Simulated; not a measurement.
# KScBr: one candidate structure

Where does KScBr go from the start given, KZnP type (P6_3/mmc, No. 194)?

Method: DFT PBE, scalar-relativistic, plane waves, PAW.

### 1 The starting structure

Symmetry: P6_3/mmc, No. 194, hexagonal system. The conventional cell has a = 4.375 Å, b = 4.375 Å, c = 10.845 Å, α = 90.00°, β = 90.00°, γ = 120.00°. K (site symmetry -3m) has 6 Sc at 3.71 Å and 6 Br at 3.71 Å in its first shell of neighbours. Around Sc (site symmetry -6m2) lie 3 Br at 2.53 Å. Br (site symmetry -6m2) has 3 Sc at 2.53 Å and 6 K at 3.71 Å in its first shell of neighbours.

Structure file:

```xyz
6
Lattice="4.3745 0.0000 0.0000 -2.1873 3.7885 0.0000 0.0000 0.0000 10.8454" Properties=species:S:1:pos:R:3 pbc="T T T"
K     0.0000    0.0000    0.0000
K     0.0000    0.0000    5.4227
Sc    0.0000    2.5256    8.1341
Sc    2.1873    1.2628    2.7114
Br    0.0000    2.5256    2.7114
Br    2.1873    1.2628    8.1341
```

### 2 A first look at the start

input.yaml

```yaml
crystal:
  lattice:
    - [4.3745399851, 0.0, 0.0]
    - [-2.1872699926, 3.788462757, 0.0]
    - [0.0, 0.0, 10.8454410199]
  atoms:
    - { symbol: K, position: [0.0, 0.0, 0.0] }
    - { symbol: K, position: [0.0, 0.0, 0.5] }
    - { symbol: Sc, position: [0.3333333333, 0.6666666667, 0.75] }
    - { symbol: Sc, position: [0.6666666667, 0.3333333333, 0.25] }
    - { symbol: Br, position: [0.3333333333, 0.6666666667, 0.25] }
    - { symbol: Br, position: [0.6666666667, 0.3333333333, 0.75] }
basis:
  ecutwfc: 420
kpoints:
  mp_grid: { grid: [6, 6, 2] }
hamiltonian:
  xc: pbe
scf:
  occupations: { method: gaussian, width: 0.1 }
  lower_state_search: "off"
output:
  forces: true
  stress: true
  eigenvalues: true
```

Command:

```sh
> dft run input.yaml --threads 1 --pin off --max-ram 2560MiB --backend cpu --events-out ev --progress --plain --runs-dir out
```

Standard output, shortened:

```text
Warning: RAYON_NUM_THREADS=1 ignored (pool sized by the plan → 1); use --threads N
[...]
Pseudopotentials: kind: paw
Pseudopotential: K, paw, valence charge 9, recommended cutoff 420 eV (normal), K.paw
Pseudopotential: Sc, paw, valence charge 11, recommended cutoff 420 eV (normal), Sc.paw
Pseudopotential: Br, paw, valence charge 7, recommended cutoff 420 eV (normal), Br.paw
Functional definition: PBE
[...]
Crystal: 6 atoms, lattice volume = 179.739 Å³
Basis set: ecut = 420 eV, 3535 PW (Γ), exchange–correlation on 60×60×150 points (8 copies of the dense FFT grid, shifted against one another)
Bands: 33, of which v1, the nominal top of the filled ones, is band 27 counted from 1 (26 counted from 0)
Symmetry: 24 space group operations
Space group: P63/mmc (ITA 194), of the structure as read, at distance tolerance 5.6e-5 Å
k-points: 14 of 72
[...]
SCF iter   1: F=—  HF=-12913.754531 eV  |F-HF|=—  |Δ(HF+E_count)|=         —  Δρ=3.91e-3  dr2=4.56e-2  ethr=1.77e-3  ⟨swp⟩=7.6  Hψ=2139  notcnv=0
[...]
SCF iter   7: F=-12913.748685 eV  HF=-12913.748685 eV  |F-HF|=1.80e-8  |Δ(HF+E_count)|=   1.49e-7  Δρ=3.72e-6  dr2=2.51e-8  ethr=1.85e-10  ⟨swp⟩=8.1  Hψ=2218  notcnv=0
[...]
SCF converged after 7 iterations
Free energy (F): -12913.748685 eV
[...]
E sigma→0 (E₀):  -12913.726739 eV
Entropy (-TS):   -0.043893 eV (-7.315 meV/atom)
Fermi energy:    7.441642 eV
[...]
--- Forces (eV/Å), atoms counted from 1 ---
  atom   1  K     -0.00000000     0.00000000     0.00000000
  atom   2  K     -0.00000000    -0.00000000     0.00000000
  atom   3  Sc    -0.00000000     0.00000000     0.00000000
  atom   4  Sc     0.00000000    -0.00000000     0.00000000
  atom   5  Br    -0.00000000    -0.00000000     0.00000000
  atom   6  Br     0.00000000     0.00000000     0.00000000
[...]
--- Stress (GPa, compression-positive) ---
        7.745080      -0.000000       0.000000
       -0.000000       7.745080       0.000000
        0.000000       0.000000       5.490302
  P = ⅓ Tr σ = 6.9935 GPa (69.935 kbar)
--- Band table (eV; the first three rows and the last of 14) ---
[...]
```

Wall time 5.3 s (1 thread of Arm Neoverse V1, shared host); peak memory 0.42 GiB.

Read-out: pressure 7.0 GPa, largest force 0.00 eV/Å, gap on this mesh none (metal). Stress or forces are large, so a loose relaxation on a coarse mesh comes first.

### 3 Rough relaxation on the coarse mesh

input.yaml: that of step 2 with these lines changed.

```diff
@@ -25 +25,6 @@
   eigenvalues: true
+relax:
+  adjacent_minimum: "off"
+  f_tol: 0.04
+  max_steps: 70
+  cell: { stress_tol: 0.4 }
```

Command:

```sh
> dft run input.yaml --threads 1 --pin off --max-ram 2560MiB --backend cpu --events-out ev --progress --plain --runs-dir out
```

Standard output:

```text
Warning: RAYON_NUM_THREADS=1 ignored (pool sized by the plan → 1); use --threads N
Engine: dft, aarch64-unknown-linux-gnu
Pseudopotentials: kind: paw
Pseudopotential: K, paw, valence charge 9, recommended cutoff 420 eV (normal), K.paw
Pseudopotential: Sc, paw, valence charge 11, recommended cutoff 420 eV (normal), Sc.paw
Pseudopotential: Br, paw, valence charge 7, recommended cutoff 420 eV (normal), Br.paw
Functional definition: PBE
  parameter kappa = 0.804
  parameter beta = 0.06672455060314922
  exchange = pbe_x(kappa = kappa, mu = beta*pi^2/3)
  correlation = pbe_c(beta = beta)
Crystal: 6 atoms, lattice volume = 179.739 Å³
Basis set: ecut = 420 eV, 3535 PW (Γ), exchange–correlation on 60×60×150 points (8 copies of the dense FFT grid, shifted against one another)
Bands: 33, of which v1, the nominal top of the filled ones, is band 27 counted from 1 (26 counted from 0)
Symmetry: 24 space group operations
Space group: P63/mmc (ITA 194), of the structure as read, at distance tolerance 5.6e-5 Å
k-points: 14 of 72
Non-local potential: K, projectors of the file, l = 0: 3, l = 1: 2, l = 2: 2
Non-local potential: Sc, projectors of the file, l = 0: 3, l = 1: 2, l = 2: 3, l = 3: 1
Non-local potential: Br, projectors of the file, l = 0: 2, l = 1: 2, l = 2: 2
PAW form: soft (Blöchl's): semilocal exchange-correlation on the pseudo side does not see the compensation charge
PAW one-centre angular grid: K, 110 points (default); XC on 64 Gauss nodes
PAW one-centre angular grid: Sc, 590 points (default); XC on 64 Gauss nodes
PAW one-centre angular grid: Br, 110 points (default); XC on 64 Gauss nodes
Initial density: superposition of atomic densities (neutral atoms: chi_scale 0, normalization atom), corrected by the library's trained network
Initial wavefunctions: pseudopotential atomic-orbital guess
Functional: x = pbe(κ = 0.804, μ = 0.2195149727645171), c = pbe(β = 0.06672455060314922)
SCF iter   1: F=—  HF=-12913.754486 eV  |F-HF|=—  |Δ(HF+E_count)|=         —  Δρ=3.91e-3  dr2=4.56e-2  ethr=1.77e-3  ⟨swp⟩=7.5  Hψ=2138  notcnv=0
preconditioner: auto → Kerker (q_TF=auto, 2.233 Å⁻¹)  [metal: Δε(μ)=0.014 eV  Ē_g=9.477 eV  σ=0.100 eV  W_gap=0.08  n_scr=36 (ndim 8)  ℏωp=15.2 eV  f_vac=0.000  D(μ)=9.64/eV (n_scr^D=94)]
SCF iter   2: F=—  HF=-12913.750101 eV  |F-HF|=—  |Δ(HF+E_count)|=   4.39e-3  Δρ=2.13e-3  dr2=1.44e-2  ethr=8.44e-5  ⟨swp⟩=1.5  Hψ=591  notcnv=0
SCF iter   3: F=—  HF=-12913.748646 eV  |F-HF|=—  |Δ(HF+E_count)|=   1.45e-3  Δρ=6.14e-4  dr2=1.26e-3  ethr=2.66e-5  ⟨swp⟩=2.1  Hψ=536  notcnv=0
SCF iter   4: F=—  HF=-12913.748563 eV  |F-HF|=—  |Δ(HF+E_count)|=   8.37e-5  Δρ=1.92e-4  dr2=1.28e-4  ethr=2.33e-6  ⟨swp⟩=2.1  Hψ=536  notcnv=0
SCF iter   5: F=—  HF=-12913.748562 eV  |F-HF|=—  |Δ(HF+E_count)|=   1.20e-6  Δρ=5.69e-5  dr2=1.16e-5  ethr=2.37e-7  ⟨swp⟩=2.0  Hψ=623  notcnv=0
SCF iter   6: F=—  HF=-12913.748685 eV  |F-HF|=—  |Δ(HF+E_count)|=   1.23e-4  Δρ=1.74e-5  dr2=8.10e-7  ethr=2.16e-8  ⟨swp⟩=2.4  Hψ=640  notcnv=0
SCF iter   7: F=-12913.748685 eV  HF=-12913.748685 eV  |F-HF|=1.78e-8  |Δ(HF+E_count)|=   1.56e-7  Δρ=3.60e-6  dr2=2.32e-8  ethr=1.85e-10  ⟨swp⟩=8.0  Hψ=2220  notcnv=0
SCF 1 converged in 7 iterations: F = -12913.748685 eV  dr2 = 2.32e-8
relax step   1: F+E_penalty+E_count = -12913.74868522 eV  Δ(F+E_penalty+E_count) = +0.000e0 eV  max|allowed force component| = 1.091e-16 eV/Å  Δτ_max = 0.0000 Å  P = +6.993 GPa  Ω = 179.739 Å³  (7 SCF iters, dr2 threshold 1.00e-7 eV, accepted)
Crystal: 6 atoms, lattice volume = 206.072 Å³
Basis set: ecut = 420 eV, 4065 PW (Γ), exchange–correlation on 60×60×150 points (8 copies of the dense FFT grid, shifted against one another)
Initial density: handed on by an earlier stage of this run
Initial wavefunctions: those handed on with the density
iter 1 solved again at ethr=1.14e-3 eV; its pass at ethr=3.10e-3 eV (dr2=6.17e-1 eV) is discarded
SCF iter   1: F=—  HF=-12914.593842 eV  |F-HF|=—  |Δ(HF+E_count)|=         —  Δρ=1.13e-2  dr2=6.09e-1  ethr=1.14e-3  ⟨swp⟩=1.0  Hψ=2485  notcnv=0
preconditioner: auto → Kerker (q_TF=auto, 2.182 Å⁻¹)  [metal: Δε(μ)=0.017 eV  Ē_g=5.159 eV  σ=0.100 eV  W_gap=0.10  n_scr=36 (ndim 8)  ℏωp=11.0 eV  f_vac=0.000  D(μ)=9.20/eV (n_scr^D=82)]
SCF iter   2: F=—  HF=-12914.500452 eV  |F-HF|=—  |Δ(HF+E_count)|=   9.34e-2  Δρ=4.42e-3  dr2=1.04e-1  ethr=1.13e-3  ⟨swp⟩=2.3  Hψ=579  notcnv=0
SCF iter   3: F=—  HF=-12914.479008 eV  |F-HF|=—  |Δ(HF+E_count)|=   2.14e-2  Δρ=1.49e-3  dr2=8.76e-3  ethr=1.93e-4  ⟨swp⟩=2.0  Hψ=575  notcnv=0
SCF iter   4: F=—  HF=-12914.477834 eV  |F-HF|=—  |Δ(HF+E_count)|=   1.17e-3  Δρ=4.08e-4  dr2=1.21e-3  ethr=1.62e-5  ⟨swp⟩=2.6  Hψ=755  notcnv=0
SCF iter   5: F=—  HF=-12914.477745 eV  |F-HF|=—  |Δ(HF+E_count)|=   8.96e-5  Δρ=1.05e-4  dr2=7.52e-5  ethr=2.24e-6  ⟨swp⟩=2.0  Hψ=552  notcnv=0
SCF iter   6: F=—  HF=-12914.477904 eV  |F-HF|=—  |Δ(HF+E_count)|=   1.60e-4  Δρ=3.21e-5  dr2=4.77e-6  ethr=1.39e-7  ⟨swp⟩=2.0  Hψ=573  notcnv=0
SCF iter   7: F=-12914.477905 eV  HF=-12914.477904 eV  |F-HF|=1.71e-7  |Δ(HF+E_count)|=   1.83e-8  Δρ=1.06e-5  dr2=3.20e-7  ethr=1.11e-9  ⟨swp⟩=8.1  Hψ=2208  notcnv=0
SCF 2 converged in 7 iterations: F = -12914.477905 eV  dr2 = 3.20e-7
relax step   2: F+E_penalty+E_count = -12914.47790456 eV  Δ(F+E_penalty+E_count) = -7.292e-1 eV  max|allowed force component| = 4.318e-17 eV/Å  Δτ_max = 0.0000 Å  P = +2.377 GPa  Ω = 206.072 Å³  energy of the carried Pulay correction = -1.908e-3 eV  (7 SCF iters, dr2 threshold 6.00e-7 eV, accepted)
Crystal: 6 atoms, lattice volume = 221.958 Å³
Basis set: ecut = 420 eV, 4377 PW (Γ), exchange–correlation on 60×60×150 points (8 copies of the dense FFT grid, shifted against one another)
iter 1 solved again at ethr=2.90e-4 eV; its pass at ethr=3.10e-3 eV (dr2=1.57e-1 eV) is discarded
SCF iter   1: F=—  HF=-12914.699779 eV  |F-HF|=—  |Δ(HF+E_count)|=         —  Δρ=5.45e-3  dr2=1.54e-1  ethr=2.90e-4  ⟨swp⟩=1.0  Hψ=2383  notcnv=0
preconditioner: auto → Kerker (q_TF=auto, 2.156 Å⁻¹)  [metal: Δε(μ)=0.010 eV  Ē_g=4.940 eV  σ=0.100 eV  W_gap=0.06  n_scr=38 (ndim 8)  ℏωp=10.6 eV  f_vac=0.000  D(μ)=10.18/eV (n_scr^D=82)]
SCF iter   2: F=—  HF=-12914.676834 eV  |F-HF|=—  |Δ(HF+E_count)|=   2.29e-2  Δρ=2.07e-3  dr2=2.55e-2  ethr=2.86e-4  ⟨swp⟩=2.0  Hψ=576  notcnv=0
SCF iter   3: F=—  HF=-12914.671600 eV  |F-HF|=—  |Δ(HF+E_count)|=   5.23e-3  Δρ=7.46e-4  dr2=2.81e-3  ethr=4.72e-5  ⟨swp⟩=2.0  Hψ=589  notcnv=0
SCF iter   4: F=—  HF=-12914.671040 eV  |F-HF|=—  |Δ(HF+E_count)|=   5.59e-4  Δρ=2.23e-4  dr2=3.77e-4  ethr=5.21e-6  ⟨swp⟩=2.1  Hψ=671  notcnv=0
SCF iter   5: F=—  HF=-12914.671155 eV  |F-HF|=—  |Δ(HF+E_count)|=   1.15e-4  Δρ=6.06e-5  dr2=2.31e-5  ethr=6.97e-7  ⟨swp⟩=2.0  Hψ=551  notcnv=0
SCF iter   6: F=—  HF=-12914.671156 eV  |F-HF|=—  |Δ(HF+E_count)|=   1.08e-6  Δρ=1.78e-5  dr2=1.24e-6  ethr=4.28e-8  ⟨swp⟩=2.0  Hψ=551  notcnv=0
SCF iter   7: F=-12914.671157 eV  HF=-12914.671157 eV  |F-HF|=2.58e-8  |Δ(HF+E_count)|=   1.83e-7  Δρ=4.92e-6  dr2=9.02e-8  ethr=1.11e-9  ⟨swp⟩=7.3  Hψ=1994  notcnv=0
SCF 3 converged in 7 iterations: F = -12914.671157 eV  dr2 = 9.02e-8
relax step   3: F+E_penalty+E_count = -12914.67115659 eV  Δ(F+E_penalty+E_count) = -1.933e-1 eV  max|allowed force component| = 9.483e-17 eV/Å  Δτ_max = 0.0000 Å  P = +0.959 GPa  Ω = 221.958 Å³  energy of the carried Pulay correction = -2.888e-3 eV  (7 SCF iters, dr2 threshold 6.00e-7 eV, accepted)
[... 12 lines left out ...]
relax step   4: F+E_penalty+E_count = -12914.76283225 eV  Δ(F+E_penalty+E_count) = -9.168e-2 eV  max|allowed force component| = 9.252e-17 eV/Å  Δτ_max = 0.0000 Å  P = +0.223 GPa  Ω = 234.246 Å³  energy of the carried Pulay correction = -3.579e-3 eV  (7 SCF iters, dr2 threshold 6.00e-7 eV, accepted)
[... 11 lines left out ...]
relax step   5: F+E_penalty+E_count = -12914.80727087 eV  Δ(F+E_penalty+E_count) = -4.444e-2 eV  max|allowed force component| = 7.864e-17 eV/Å  Δτ_max = 0.0000 Å  P = +0.147 GPa  Ω = 239.864 Å³  energy of the carried Pulay correction = -3.895e-3 eV  (6 SCF iters, dr2 threshold 6.00e-7 eV, accepted)
[... 11 lines left out ...]
relax step   6: F+E_penalty+E_count = -12914.83017409 eV  Δ(F+E_penalty+E_count) = -2.290e-2 eV  max|allowed force component| = 2.390e-17 eV/Å  Δτ_max = 0.0000 Å  P = +0.318 GPa  Ω = 239.864 Å³  stress off target by 6.86e-1 GPa  SCF on the basis re-selected at this cell (its energy is not comparable with the rows above)  (6 SCF iters)
[... 12 lines left out ...]
relax step   7: F+E_penalty+E_count = -12914.85001235 eV  Δ(F+E_penalty+E_count) = -1.984e-2 eV  max|allowed force component| = 1.164e-16 eV/Å  Δτ_max = 0.0000 Å  P = +0.086 GPa  Ω = 246.540 Å³  energy of the carried Pulay correction = -3.897e-4 eV  (6 SCF iters, dr2 threshold 6.00e-7 eV, accepted)
[... 13 lines left out ...]
relax step   8: F+E_penalty+E_count = -12914.85502356 eV  Δ(F+E_penalty+E_count) = -5.011e-3 eV  max|allowed force component| = 1.164e-16 eV/Å  Δτ_max = 0.0000 Å  P = +0.006 GPa  Ω = 250.856 Å³  energy of the carried Pulay correction = -6.396e-4 eV  (8 SCF iters, accepted)
Basis set: ecut = 420 eV, 4947 PW (Γ), exchange–correlation on 64×64×192 points (8 copies of the dense FFT grid, shifted against one another)
iter 1 solved again at ethr=5.18e-7 eV; its pass at ethr=3.10e-3 eV (dr2=2.80e-4 eV) is discarded
SCF iter   1: F=—  HF=-12914.855388 eV  |F-HF|=—  |Δ(HF+E_count)|=         —  Δρ=4.35e-5  dr2=6.15e-7  ethr=5.18e-7  ⟨swp⟩=4.2  Hψ=3381  notcnv=0
preconditioner: auto → Kerker (q_TF=auto, 2.112 Å⁻¹)  [metal: Δε(μ)=0.036 eV  Ē_g=4.731 eV  σ=0.100 eV  W_gap=0.20  n_scr=50 (ndim 8)  ℏωp=9.9 eV  f_vac=0.000  D(μ)=10.84/eV (n_scr^D=96)]
SCF iter   2: F=—  HF=-12914.855573 eV  |F-HF|=—  |Δ(HF+E_count)|=   1.85e-4  Δρ=2.24e-5  dr2=1.56e-7  ethr=1.14e-9  ⟨swp⟩=2.9  Hψ=969  notcnv=0
iter 3 did not close the SCF: its close was put off for the readings that it lacked (scf_convergence_deferred on its scf_iter line)
SCF iter   3: F=-12914.855574 eV  HF=-12914.855574 eV  |F-HF|=3.26e-9  |Δ(HF+E_count)|=   1.38e-6  Δρ=1.70e-6  dr2=2.15e-9  ethr=2.90e-10  ⟨swp⟩=2.0  Hψ=846  notcnv=0
iter 4 did not close the SCF: its close was put off for the readings that it lacked (scf_convergence_deferred on its scf_iter line)
SCF iter   4: F=-12914.855574 eV  HF=-12914.855574 eV  |F-HF|=2.69e-10  |Δ(HF+E_count)|=   3.75e-9  Δρ=3.03e-7  dr2=5.56e-10  ethr=3.99e-12  ⟨swp⟩=2.4  Hψ=734  notcnv=0
iter 5 did not close the SCF: its close was put off for the readings that it lacked (scf_convergence_deferred on its scf_iter line)
SCF iter   5: F=-12914.855574 eV  HF=-12914.855574 eV  |F-HF|=5.09e-11  |Δ(HF+E_count)|=  9.09e-12  Δρ=1.12e-7  dr2=9.27e-11  ethr=1.03e-12  ⟨swp⟩=2.0  Hψ=501  notcnv=0
SCF iter   6: F=-12914.855574 eV  HF=-12914.855574 eV  |F-HF|=1.27e-11  |Δ(HF+E_count)|=  1.82e-11  Δρ=4.27e-8  dr2=2.72e-11  ethr=1.00e-12  ⟨swp⟩=1.9  Hψ=1065  notcnv=0
SCF 9 converged in 6 iterations: F = -12914.855574 eV  dr2 = 2.72e-11
relax step   9: F+E_penalty+E_count = -12914.85557430 eV  Δ(F+E_penalty+E_count) = -5.507e-4 eV  max|allowed force component| = 7.247e-17 eV/Å  Δτ_max = 0.0000 Å  P = +0.005 GPa  Ω = 250.856 Å³  stress off target by 2.43e-2 GPa  SCF on the basis re-selected at this cell (its energy is not comparable with the rows above)  (6 SCF iters)
basis re-selected at this cell: Δ(F+E_penalty+E_count) = -5.507e-4 eV, ΔP = -0.001 GPa vs the last step (what re-selecting the basis moved, of the pressure what is left beyond the Pulay correction that the steps carried, after the strain that the cell walked since its last selection, with what the two solves' SCF thresholds leave and, on support functions, any second-order correction that the steps lacked; it is no measure of the basis error at this ecutwfc). The dense FFT grid was sized anew with the basis: this SCF ran on 32×32×96 points, the steps before it on 32×32×90, so part of this shift can come from that change (see relax.cell in the input reference). This SCF's stress stands 2.43e-2 GPa from its target on what of the cell is left free (relax.cell.stress_tol is 4.00e-1 GPa) and its largest allowed force component is 7.25e-17 eV/Å (relax.f_tol is 4.00e-2 eV/Å): within both
SCF converged after 6 iterations
Free energy (F): -12914.855574 eV
Harris-Foulkes:  -12914.855574 eV  (|F-HF|=1.27e-11)
Internal energy: -12914.801370 eV  (E = F + TS)
E sigma→0 (E₀):  -12914.828472 eV
Entropy (-TS):   -0.054205 eV (-9.034 meV/atom)
Fermi energy:    4.541086 eV
--- Per-component energies (eV) ---
  E_band       = -761.478524
  E_kinetic    = 1294.809127
  E_local      = -4426.002664  (includes V_loc(G=0)·N_el)
  E_nonlocal   = 338.557287
  E_hartree    = 1568.758244
  E_xc         = -1003.696876
  E_vxc        = -789.637258  (∫ρ·V_xc dr)
  E_paw        = -7970.367757  (= ΣΔE_a)
  E_vpaw       = -316.721661  (= ΣTr[D̂ρ^β])
  E_aug_tail   = 0.000012  (compensation charges beyond the density's cutoff)
  E_ewald      = -2716.858742
  E_smearing   = -0.054205  (= −TS)
  E_closure    = -0.000000  (closes the sum)
  Σ components = -12914.855574   (vs F -12914.855574, Δ=0.00e0)
--- Forces (eV/Å), atoms counted from 1 ---
  atom   1  K      0.00000000    -0.00000000    -0.00000000
  atom   2  K      0.00000000    -0.00000000     0.00000000
  atom   3  Sc     0.00000000     0.00000000     0.00000000
  atom   4  Sc    -0.00000000    -0.00000000     0.00000000
  atom   5  Br    -0.00000000    -0.00000000     0.00000000
  atom   6  Br     0.00000000     0.00000000     0.00000000
  max |Σ_I F_I| component: 6.48e-17 eV/Å
--- Stress (GPa, compression-positive) ---
       -0.005133       0.000000       0.000000
       -0.000000      -0.005133       0.000000
        0.000000       0.000000       0.024269
  P = ⅓ Tr σ = 0.0047 GPa (0.047 kbar)
--- Band table (eV; the first three rows and the last of 14) ---
  k-point 0: bands = ["-46.0155", "-46.0155", "-27.1746", "-27.1746", "-24.6933", "-24.6933", "-24.6853", "-24.6853", "-24.6853", "-24.6853", "-13.0915", "-13.0896", "-10.6688", "-10.6646", "-10.6340", "-10.6340", "-10.6340", "-10.6340", "-1.5421", "-1.5421", "-1.5402", "-1.5402", "-1.0837", "-0.9795", "2.5578", "3.6531", "4.0898", "4.9876", "5.1892", "5.3005", "5.3005", "5.3421", "5.3421"]
  k-point 1: bands = ["-46.0155", "-46.0155", "-27.1746", "-27.1746", "-24.6933", "-24.6933", "-24.6853", "-24.6853", "-24.6853", "-24.6853", "-13.0906", "-13.0906", "-10.6667", "-10.6667", "-10.6340", "-10.6340", "-10.6340", "-10.6340", "-1.5411", "-1.5411", "-1.5411", "-1.5411", "-1.0333", "-1.0333", "2.9187", "2.9187", "4.8824", "4.8824", "5.3210", "5.3210", "5.3210", "5.3210", "5.3965"]
  k-point 2: bands = ["-46.0154", "-46.0154", "-27.1737", "-27.1737", "-24.6931", "-24.6930", "-24.6912", "-24.6912", "-24.6862", "-24.6862", "-13.0544", "-13.0530", "-10.6663", "-10.6632", "-10.6500", "-10.6497", "-10.6378", "-10.6378", "-1.7173", "-1.7109", "-1.4852", "-1.4835", "-1.0459", "-0.9655", "2.9184", "3.9872", "4.2577", "5.2404", "5.2689", "5.3192", "5.3727", "5.4033", "5.4749"]
  k-point 13: bands = ["-46.0149", "-46.0149", "-27.1708", "-27.1708", "-24.7079", "-24.7079", "-24.6935", "-24.6935", "-24.6921", "-24.6921", "-12.9237", "-12.9237", "-10.6785", "-10.6785", "-10.6776", "-10.6776", "-10.6579", "-10.6579", "-1.9080", "-1.9080", "-1.5722", "-1.5722", "-0.9081", "-0.9081", "4.0344", "4.0344", "4.5166", "4.5166", "4.6030", "4.6030", "5.5766", "5.5766", "5.7821"]
--- Relaxed structure (7 steps of the walk, 7 accepted, 2 SCFs on fresh bases) ---
  F+E_penalty+E_count = -12914.85557430 eV   max|allowed force component| = 7.247e-17 eV/Å   (the final SCF, on the basis selected at the relaxed cell)
  cell:  # Å, volume = 250.8555 Å³
    - [4.611671310036505, 3.043224529362371e-11, 0.0]
    - [-2.305835655044608, 3.99382450838026, 0.0]
    - [0.0, 0.0, 13.61997579296022]
  atoms:
    - { symbol: K, position: [-2.2534208466312264e-34, 2.2594094733081587e-35, -4.931564596061695e-37] }
    - { symbol: K, position: [1.5463512742267703e-34, 3.276143736036089e-34, 0.5] }
    - { symbol: Sc, position: [0.3333333333333333, 0.6666666666666666, 0.75] }
    - { symbol: Sc, position: [0.6666666666666667, 0.33333333333333337, 0.25] }
    - { symbol: Br, position: [0.3333333333333333, 0.6666666666666666, 0.25] }
    - { symbol: Br, position: [0.6666666666666667, 0.33333333333333337, 0.75] }
```

Run time: 64 s. Hardware: 1 thread of Arm Neoverse V1, shared host; peak memory 0.49 GiB.

Relaxation path:

```csv
step,E - E(step 1) (eV/cell),largest force component (eV/Å),pressure (GPa),volume (Å³)
1,0.0000,0.0000,6.99,179.74
2,-0.7292,0.0000,2.38,206.07
3,-0.9225,0.0000,0.96,221.96
4,-1.0141,0.0000,0.22,234.25
5,-1.0586,0.0000,0.15,239.86
6,-1.0815,0.0000,0.32,239.86
7,-1.1013,0.0000,0.09,246.54
8,-1.1063,0.0000,0.01,250.86
9,-1.1069,0.0000,0.00,250.86
```

Step 1 is the start. Steps 6, 9 each repeat the geometry before them on a plane-wave basis chosen anew, so the energy can jump there without any move.

|  | before | after | change |
| --- | --- | --- | --- |
| a (Å) | 4.375 | 4.612 | +5.4 % |
| b (Å) | 4.375 | 4.612 | +5.4 % |
| c (Å) | 10.845 | 13.620 | +25.6 % |
| volume (Å³/atom) | 29.96 | 41.81 | +39.6 % |
| shortest distance (Å) | 2.526 | 2.663 | +5.4 % |
| space group (0.01 Å) | P6_3/mmc | P6_3/mmc | same |

The run keeps the 24 symmetry operations of the start, so it could not have lowered the symmetry.

[end of part 1 of 2]
